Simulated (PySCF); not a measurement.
**C2H11GeNSi: runs on many settings**

Which settings matter for C2H11GeNSi (`CC[SiH2][NH][GeH3]`)?

The runs use PySCF 2.14.0, with density-fitted response routines of our own; the level of theory stands in each step. All values are computed, except where a source is named. Atoms are numbered from 0 throughout.

### 1 The molecule as given

16 atoms, charge 0, multiplicity 1; geometry from: GFN2-xTB.

Bonds of the start (Å): C0–C1 1.52, C1–Si2 1.90, Si2–N3 1.73, N3–Ge4 1.81, C0–H5 1.09, C0–H6 1.09, C0–H7 1.09, C1–H8 1.09, C1–H9 1.09, Si2–H10 1.47, Si2–H11 1.47, N3–H12 1.01, Ge4–H13 1.50, Ge4–H14 1.50, Ge4–H15 1.50.

### 2 Nuclear shieldings: PBE0/pcSseg-1

What the job is given:

```
{"job": {"kind": "nmr", "xc": "PBE0", "basis": "pcSseg-1"}, "charge": 0, "multiplicity": 1}
C     -2.511116    -0.059476     0.239839
C     -1.017320     0.166992     0.423245
Si     0.048936    -1.078119    -0.530390
N      1.696769    -0.630278    -0.233416
Ge     2.359589     1.033692     0.053362
H     -2.785937     0.028796    -0.808871
H     -3.092800     0.667267     0.805584
H     -2.789949    -1.055287     0.577815
H     -0.764190     1.180011     0.097518
H     -0.773695     0.114594     1.486261
H     -0.104086    -2.448730    -0.025918
H     -0.290789    -1.033025    -1.964436
H      2.371504    -1.307179    -0.550035
H      1.822505     1.548483     1.350633
H      1.973995     1.982230    -1.046306
H      3.848983     0.898972     0.113706
```

Method: GIAO PBE0/pcSseg-1 NMR shielding, non-relativistic, gas phase.

Command:

```bash
OMP_NUM_THREADS=1 python probes_run.py task.json out
```

This one command runs all jobs of the session in turn.

Output:

```text
coarse grid: 56504 points
cycle   1  E = -2503.2057604972  dE = -4.616e-01  |g| = 9.759e-01  |ddm| = 3.541e+00
cycle   2  E = -2503.1299618558  dE =  7.580e-02  |g| = 1.099e+00  |ddm| = 1.230e+00
cycle   3  E = -2503.2966526603  dE = -1.667e-01  |g| = 1.659e-01  |ddm| = 8.630e-01
cycle   4  E = -2503.3020009718  dE = -5.348e-03  |g| = 6.133e-02  |ddm| = 1.783e-01
cycle   5  E = -2503.3026423857  dE = -6.414e-04  |g| = 6.334e-03  |ddm| = 5.038e-02
cycle   6  E = -2503.3026511177  dE = -8.732e-06  |g| = 2.080e-03  |ddm| = 7.229e-03
final grid: 117464 points
cycle   7  E = -2503.3026602546  dE =  3.493e-07  |g| = 2.459e-03  |ddm| = 3.868e-03
cycle   8  E = -2503.3026595122  dE =  7.423e-07  |g| = 3.001e-03  |ddm| = 4.332e-03
cycle   9  E = -2503.3026616428  dE = -2.131e-06  |g| = 1.037e-04  |ddm| = 2.417e-03
cycle  10  E = -2503.3026616449  dE = -2.130e-09  |g| = 8.211e-06  |ddm| = 9.897e-05
cycle  11  E = -2503.3026616449  dE = -1.091e-11  |g| = 5.043e-06  |ddm| = 1.201e-05
converged SCF energy = -2503.3026616449

GIAO shielding tensors (ppm)
atom      isotropic    diamagn.    paramagn.     s11        s22        s33       span
  0 C      178.031     244.773     -66.742    171.351    173.626    189.116     17.765
  1 C      178.758     255.958     -77.200    170.275    176.234    189.765     19.490
  2 Si     372.624     881.568    -508.944    338.685    349.185    430.004     91.319
  3 N      280.506     325.508     -45.002    248.079    261.280    332.158     84.079
  4 Ge    1482.296    2756.151   -1273.855   1346.111   1447.490   1653.286    307.175
  5 H       30.752      29.293       1.458     25.940     29.051     37.265     11.325
  6 H       30.243      28.116       2.127     25.070     27.795     37.865     12.795
  7 H       30.787      28.865       1.922     25.878     28.943     37.539     11.661
  8 H       30.665      34.758      -4.092     24.730     31.208     36.058     11.328
  9 H       30.633      33.815      -3.183     25.134     30.916     35.849     10.715
 10 H       26.812      30.546      -3.734     22.949     25.435     32.051      9.102
 11 H       26.779      30.674      -3.895     22.890     25.598     31.848      8.958
 12 H       32.816      31.591       1.225     21.558     29.855     47.034     25.475
 13 H       27.337      30.040      -2.703     20.220     23.818     37.974     17.754
 14 H       27.168      29.477      -2.309     20.355     22.713     38.436     18.082
 15 H       27.401      28.444      -1.044     20.566     22.531     39.105     18.539
```

Run time: 23 s. Hardware: 1 thread of Intel Xeon Platinum 8488C, shared host.

Shifts follow as δ = σ(reference) − σ, with reference shieldings (ppm) from runs at the same level and on the same kind of geometry: 1H TMS 31.72, 13C TMS 186.9, 29Si TMS 349.2, 15N NH3 267.7, 73Ge GeMe4 1331. The references are single molecules in the gas phase, so shifts against H2O, NH3, PH3, H3PO4 or CFCl3 are not on the usual liquid scales and can be off by tens of ppm. Atoms listed in one row are averaged.

```tsv
atoms	environment	σ (ppm)	δ (ppm)
C0	methyl carbon	178.0	8.9
C1	sp3 CH2 bonded to Si	178.8	8.2
H10, H11	hydrogen on a silicon bonded to C, N	26.80	4.92
H13, H14, H15	hydrogen on a germanium bonded to N	27.30	4.42
H5, H6, H7	hydrogen on a methyl carbon	30.59	1.12
H8, H9	hydrogen on an sp3 CH2 bonded to Si	30.65	1.07
H12	hydrogen on a nitrogen bonded to Ge, Si	32.82	-1.10
Si2	silicon bonded to C, N, 2 H	372.6	-23.5
N3	nitrogen bonded to Ge, Si, H	280.5	-12.8
Ge4	germanium bonded to N, 3 H	1482	-151
```

The run also stored atomic charges by several schemes (e):

```tsv
atoms	Mulliken	IAO	Hirshfeld	ESP fit
C0	-0.27	-0.41	-0.12	-0.43
C1	-0.62	-0.54	-0.16	0.02
Si2	0.80	0.90	0.36	0.57
N3	-0.88	-0.91	-0.34	-0.81
Ge4	0.43	0.63	0.35	0.40
```

Mayer bond orders: C0–C1 1.06, C1–Si2 0.91, Si2–N3 0.98, N3–Ge4 0.87.

### 3 Ultraviolet spectrum: PBE0/def2-SVPD

Settings changed since step 2:

```diff
@@ -1,2 +1,2 @@
-{"job": {"kind": "nmr", "xc": "PBE0", "basis": "pcSseg-1"}, "charge": 0, "multiplicity": 1}
+{"job": {"kind": "uv", "xc": "PBE0", "basis": "def2-SVPD", "nstates": 6, "ntriplets": 2}, "charge": 0, "multiplicity": 1}
 C     -2.511116    -0.059476     0.239839
```

Level: TDDFT PBE0/def2-SVPD, vertical, gas phase, core orbitals frozen in the response.

Output:

```text
coarse grid: 56504 points
cycle   1  E = -2503.0398323702  dE = -4.255e-01  |g| = 6.105e-01  |ddm| = 4.928e+00
cycle   2  E = -2502.9737517623  dE =  6.608e-02  |g| = 8.176e-01  |ddm| = 1.609e+00
cycle   3  E = -2503.1077405097  dE = -1.340e-01  |g| = 1.023e-01  |ddm| = 9.663e-01
cycle   4  E = -2503.1099618410  dE = -2.221e-03  |g| = 2.786e-02  |ddm| = 1.489e-01
cycle   5  E = -2503.1101172966  dE = -1.555e-04  |g| = 4.860e-03  |ddm| = 3.795e-02
cycle   6  E = -2503.1101228882  dE = -5.592e-06  |g| = 1.823e-03  |ddm| = 9.046e-03
final grid: 117464 points
cycle   7  E = -2503.1101162044  dE =  1.971e-07  |g| = 2.172e-03  |ddm| = 1.128e-02
cycle   8  E = -2503.1101155797  dE =  6.247e-07  |g| = 2.701e-03  |ddm| = 5.415e-03
cycle   9  E = -2503.1101172309  dE = -1.651e-06  |g| = 1.564e-04  |ddm| = 3.015e-03
cycle  10  E = -2503.1101172360  dE = -5.076e-09  |g| = 2.248e-05  |ddm| = 1.862e-04
cycle  11  E = -2503.1101172361  dE = -1.278e-10  |g| = 7.502e-06  |ddm| = 4.057e-05
converged SCF energy = -2503.1101172361

Static polarisability (au): isotropic 88.166, principal 76.775 85.898 101.824

Singlet excitations
state   eV       nm        f      main configurations
  1   5.8594    211.6   0.00491   H->L 0.98
  2   6.3467    195.4   0.01356   H->L+1 0.97
  3   6.9511    178.4   0.01059   H->L+2 0.86, H->L+3 0.10
  4   7.1593    173.2   0.00222   H->L+4 0.53, H->L+3 0.32, H->L+5 0.11
  5   7.3027    169.8   0.02176   H->L+5 0.62, H->L+4 0.27
  6   7.3224    169.3   0.00718   H->L+3 0.51, H->L+5 0.22, H->L+4 0.16

Triplet excitations (Tamm-Dancoff, eV): 5.5226 6.1994
```

Run time: 31 s. Hardware: 1 thread of Intel Xeon Platinum 8488C, shared host; peak memory 0.86 GiB.

Frontier orbitals and where they lie:

```tsv
orbital	eV	atoms
HOMO−3	-9.44	Ge4 29 %, H15 25 %, H13 9 %
HOMO−2	-9.28	Si2 24 %, H10 18 %, Ge4 12 %
HOMO−1	-8.38	C1 33 %, Si2 21 %, C0 12 %
HOMO	-7.06	N3 55 %, Si2 11 %, Ge4 10 %
LUMO	0.17	Ge4 21 %, Si2 19 %, H12 12 %
LUMO+1	0.38	Ge4 33 %, Si2 10 %, H15 8 %
LUMO+2	0.95	Ge4 29 %, C0 13 %, H14 8 %
```

With each of the 6 states as a Gaussian band of 0.4 eV half-width at 1/e, the curve within the window shown has maxima at 194 nm (ε 640), 172 nm (ε 1,500) L/(mol cm). Beyond the last state computed it falls off for lack of states. The curve at chosen wavelengths:

```tsv
nm	ε (L/mol/cm)
163	680
166	1083
169	1387
172	1482
175	1370
178	1142
181	905
183	781
186	668
189	633
192	639
195	645
198	625
201	576
204	509
207	436
210	366
213	302
216	243
218	207
221	159
224	116
227	82
230	55
233	35
236	22
```

Further results of this job:

```tsv
property	computed
dipole moment (D)	0.28
polarisability (Å³)	13.06
HOMO–LUMO gap (eV)	7.23
−ε(HOMO) (eV)	7.06
```

### 4 J couplings: PBE0/def2-TZVP

Settings changed since step 3:

```diff
@@ -1,2 +1,2 @@
-{"job": {"kind": "uv", "xc": "PBE0", "basis": "def2-SVPD", "nstates": 6, "ntriplets": 2}, "charge": 0, "multiplicity": 1}
+{"job": {"kind": "j", "xc": "PBE0", "basis": "def2-TZVP", "scf": {"guess": "vsap", "conv": 1e-08}}, "charge": 0, "multiplicity": 1}
 C     -2.511116    -0.059476     0.239839
```

Method: PBE0/def2-TZVP indirect spin-spin coupling, non-relativistic, gas phase.

Output:

```text
final grid: 117464 points
cycle   1  E = -2496.6014243420  dE =  5.262e+00  |g| = 4.251e+00  |ddm| = 4.593e+01
cycle   2  E = -2482.8292567669  dE =  1.377e+01  |g| = 8.499e+00  |ddm| = 4.624e+01
cycle   3  E = -2502.2333578803  dE = -1.940e+01  |g| = 2.356e+00  |ddm| = 5.326e+00
cycle   4  E = -2503.4037875632  dE = -1.170e+00  |g| = 9.574e-01  |ddm| = 1.633e+00
cycle   5  E = -2503.5698665214  dE = -1.661e-01  |g| = 4.811e-01  |ddm| = 7.383e-01
cycle   6  E = -2503.6106504618  dE = -4.078e-02  |g| = 1.169e-01  |ddm| = 3.428e-01
cycle   7  E = -2503.6134919854  dE = -2.842e-03  |g| = 4.219e-02  |ddm| = 1.181e-01
cycle   8  E = -2503.6138491230  dE = -3.571e-04  |g| = 1.718e-02  |ddm| = 4.120e-02
cycle   9  E = -2503.6139126332  dE = -6.351e-05  |g| = 2.202e-03  |ddm| = 1.099e-02
cycle  10  E = -2503.6139134687  dE = -8.355e-07  |g| = 4.992e-04  |ddm| = 2.162e-03
cycle  11  E = -2503.6139135154  dE = -4.670e-08  |g| = 1.338e-04  |ddm| = 5.277e-04
cycle  12  E = -2503.6139135194  dE = -4.049e-09  |g| = 4.066e-05  |ddm| = 1.179e-04
converged SCF energy = -2503.6139135194

Indirect spin-spin couplings (Hz)
  i      j    bonds     total        FC       PSO       DSO        SD
  0 C    1 C    1     27.548    27.322     0.038     0.188         -
  0 C    2 Si   2      0.212     0.016     0.144    -0.011     0.063
  0 C    3 N    3     -2.104    -2.139     0.023     0.018    -0.007
  0 C    5 H    1    117.077   114.989     1.426     0.663         -
  0 C    6 H    1    121.550   119.526     1.395     0.628         -
  0 C    7 H    1    117.199   115.103     1.436     0.661         -
  0 C    8 H    2     -5.080    -5.233     0.267    -0.114         -
  0 C    9 H    2     -4.823    -4.954     0.269    -0.138         -
  0 C   10 H    3      0.141     0.148     0.042    -0.049         -
  0 C   11 H    3      0.422     0.400     0.013     0.009         -
  0 C   12 H    4      0.860     0.963     0.237    -0.340         -
  0 C   13 H    5      0.195     0.155     0.053    -0.014         -
  0 C   15 H    5     -0.262    -0.020     0.151    -0.393         -
  1 C    2 Si   1    -49.994   -50.397     1.996    -0.116    -1.477
  1 C    3 N    2     -3.266    -3.340     0.097    -0.020    -0.003
  1 C    5 H    2     -3.650    -3.794     0.262    -0.118         -
  1 C    6 H    2     -3.970    -4.058     0.255    -0.166         -
  1 C    7 H    2     -3.225    -3.362     0.256    -0.120         -
  1 C    8 H    1    113.306   110.656     1.621     1.029         -
  1 C    9 H    1    116.531   114.015     1.533     0.984         -
  1 C   10 H    2      4.148     4.303     0.014    -0.169         -
  1 C   11 H    2      7.330     7.462    -0.007    -0.126         -
  1 C   12 H    3      5.291     5.435     0.313    -0.458         -
  1 C   13 H    4      0.585     0.342    -0.117     0.359         -
  1 C   14 H    4      0.364     0.341    -0.039     0.062         -
  1 C   15 H    4      0.337     0.760     0.167    -0.589         -
  2 Si   3 N    1      8.287    10.192    -2.343     0.066     0.373
  2 Si   5 H    3     -3.459    -3.525     0.099    -0.059     0.026
  2 Si   6 H    3    -17.120   -17.062    -0.236     0.241    -0.062
  2 Si   7 H    3     -3.494    -3.531     0.083    -0.062     0.016
  2 Si   8 H    2      6.391     6.335     0.222    -0.013    -0.153
  2 Si   9 H    2      6.988     6.877     0.240     0.008    -0.137
  2 Si  10 H    1   -163.088  -163.394     0.948    -0.354    -0.287
  2 Si  11 H    1   -158.329  -158.719     1.031    -0.364    -0.276
  2 Si  12 H    2      2.777     2.142     0.563     0.162    -0.089
  2 Si  13 H    3      0.578     0.431    -0.007     0.129     0.026
  2 Si  14 H    3      0.092    -0.005    -0.009     0.087     0.018
  2 Si  15 H    3     -6.191    -6.430    -0.210     0.498    -0.049
  3 N    6 H    4     -1.327    -1.339    -0.071     0.083    -0.000
  3 N    8 H    3     -0.061     0.013    -0.016    -0.072     0.014
  3 N    9 H    3      0.015     0.081     0.016    -0.082     0.001
  3 N   10 H    2     -5.369    -5.377    -0.003    -0.005     0.015
  3 N   11 H    2     -2.386    -2.398    -0.025     0.034     0.003
  3 N   12 H    1    -68.123   -63.851    -3.305    -0.640    -0.327
  3 N   13 H    2     -6.602    -6.791    -0.073     0.246     0.017
  3 N   14 H    2     -2.437    -2.665    -0.093     0.292     0.029
  3 N   15 H    2     -2.972    -3.159    -0.073     0.230     0.030
  5 H    6 H    2    -12.493   -12.366     2.473    -2.600         -
  5 H    7 H    2    -12.474   -12.399     2.415    -2.490         -
  5 H    8 H    3      3.487     3.279     0.413    -0.205         -
  5 H    9 H    3     13.708    14.165     2.199    -2.656         -
  5 H   10 H    4     -0.275    -0.110     0.428    -0.592         -
  5 H   11 H    4      0.221    -0.187    -0.768     1.176         -
  5 H   12 H    5     -0.321    -0.019     0.843    -1.145         -
  5 H   15 H    6     -0.860    -0.009     0.561    -1.413         -
  6 H    7 H    2    -12.427   -12.296     2.478    -2.609         -
  6 H    8 H    3      4.616     4.448     0.396    -0.227         -
  6 H    9 H    3      4.516     4.390     0.403    -0.277         -
  6 H   10 H    4     -0.736    -0.496     0.893    -1.133         -
  6 H   11 H    4     -0.704    -0.498     0.899    -1.105         -
  6 H   12 H    5      0.352     0.672     0.998    -1.318         -
  6 H   13 H    6      0.301     0.008     0.103     0.190         -
  6 H   15 H    6     -0.754     0.039     0.553    -1.346         -
  7 H    8 H    3     13.865    14.287     2.174    -2.596         -
  7 H    9 H    3      3.296     3.159     0.464    -0.327         -
  7 H   11 H    4     -0.173    -0.118     0.282    -0.336         -
  7 H   12 H    5     -0.339    -0.079     0.772    -1.032         -
  7 H   13 H    6      0.165     0.084     0.395    -0.314         -
  7 H   14 H    6     -0.195     0.019     0.538    -0.752         -
  7 H   15 H    6     -0.576     0.175     0.584    -1.335         -
  8 H    9 H    2    -13.058   -13.641     1.985    -1.402         -
  8 H   10 H    3      5.782     6.545     1.427    -2.190         -
  8 H   11 H    3      0.094     0.054     0.202    -0.161         -
  8 H   12 H    4     -0.779    -0.304     1.370    -1.845         -
  8 H   13 H    5      1.463     0.355    -1.043     2.151         -
  8 H   14 H    5      0.867     0.035    -1.042     1.874         -
  8 H   15 H    5     -1.896     0.291     0.637    -2.825         -
  9 H   10 H    3      0.748     0.747     0.162    -0.161         -
  9 H   11 H    3      5.291     6.047     1.443    -2.200         -
  9 H   12 H    4     -0.671    -0.375     1.151    -1.447         -
  9 H   13 H    5      1.249    -0.016    -1.073     2.338         -
  9 H   14 H    5     -0.501    -0.035     0.338    -0.804         -
  9 H   15 H    5     -1.493    -0.031     0.540    -2.002         -
 10 H   11 H    2     14.532    15.331     0.961    -1.760         -
 10 H   12 H    3      1.204     0.909     0.124     0.171         -
 10 H   13 H    4     -0.703    -0.280     0.548    -0.971         -
 10 H   14 H    4     -0.725     0.167     0.866    -1.758         -
 11 H   12 H    3     -0.762    -0.766     0.639    -0.635         -
 11 H   13 H    4     -0.533     0.359     0.725    -1.618         -
 11 H   14 H    4      0.693     0.392    -0.126     0.427         -
 11 H   15 H    4     -1.094     0.009     0.689    -1.792         -
 12 H   13 H    3      1.993     4.335     1.707    -4.049         -
 12 H   14 H    3     -1.596     0.209     1.300    -3.104         -
 12 H   15 H    3      3.666     3.351    -0.156     0.470         -
 13 H   14 H    2     12.014    15.502     1.090    -4.578         -
 13 H   15 H    2      3.551     7.345     1.208    -5.003         -
 14 H   15 H    2      5.616     9.270     1.188    -4.842         -
```

Wall time 72 s (1 thread of Intel Xeon Platinum 8488C, shared host); peak memory 1 GiB.

The basis is not made for couplings: without tight functions at the nuclei these values are rough.

Beyond four bonds or across contacts, the largest of 1 Hz or more: H8–H15 -1.9 Hz, H9–H15 -1.5 Hz, H8–H13 1.5 Hz, H9–H13 1.2 Hz.

Couplings of 1 Hz or more over one to four bonds, nine at most for each number, with means over like pairs (isotopes 13C, 1H, 15N, 29Si):

```tsv
pair	bonds	J (Hz)	Fermi contact (Hz)	dihedral (°)
Si2–H10	1	-160.7	-161.1	–
C0–H5	1	118.6	116.5	–
C1–H8	1	114.9	112.3	–
N3–H12	1	-68.1	-63.9	–
C1–Si2	1	-50.0	-50.4	–
C0–C1	1	27.5	27.3	–
Si2–N3	1	8.3	10.2	–
H10–H11	2	14.5	15.3	–
H8–H9	2	-13.1	-13.6	–
H5–H6	2	-12.5	-12.4	–
H13–H14	2	7.1	10.7	–
Si2–H8	2	6.7	6.6	–
C1–H10	2	5.7	5.9	–
C0–H8	2	-5.0	-5.1	–
N3–H13	2	-4.0	-4.2	–
N3–H10	2	-3.9	-3.9	–
Si2–H5	3	-8.0	-8.0	–
H5–H8	3	7.2	7.3	–
H8–H10	3	5.5	6.3	172
C1–H12	3	5.3	5.4	170
C0–N3	3	-2.1	-2.1	178
Si2–H13	3	-1.8	-2.0	–
H12–H13	3	1.4	2.6	–
```

Means hide unlike values in this fixed geometry: H13–H14 from 3.6 to 12.0 Hz; N3–H13 from -6.6 to -2.4 Hz; Si2–H5 from -17.1 to -3.5 Hz. They hold only if the pairs exchange fast.

The spin-dipole term was solved for some atoms only; pairs without it lack that part.

The response was solved for the nuclei of C, H, N, Si alone, so couplings that need other nuclei can be missing.

Quadrupole couplings from the field gradients of the same density:

```tsv
atom	isotope	eQq/h (MHz)	η
Ge4	73Ge	-39.8	0.08
N3	14N	-3.744	0.36
```

Joined with the shifts from before (PBE0/pcSseg-1, unscaled), the couplings predict the line list below for 300 MHz.

The letters are first-order; like nuclei with unlike couplings give more lines.

(Continued in part 2 of 2.)
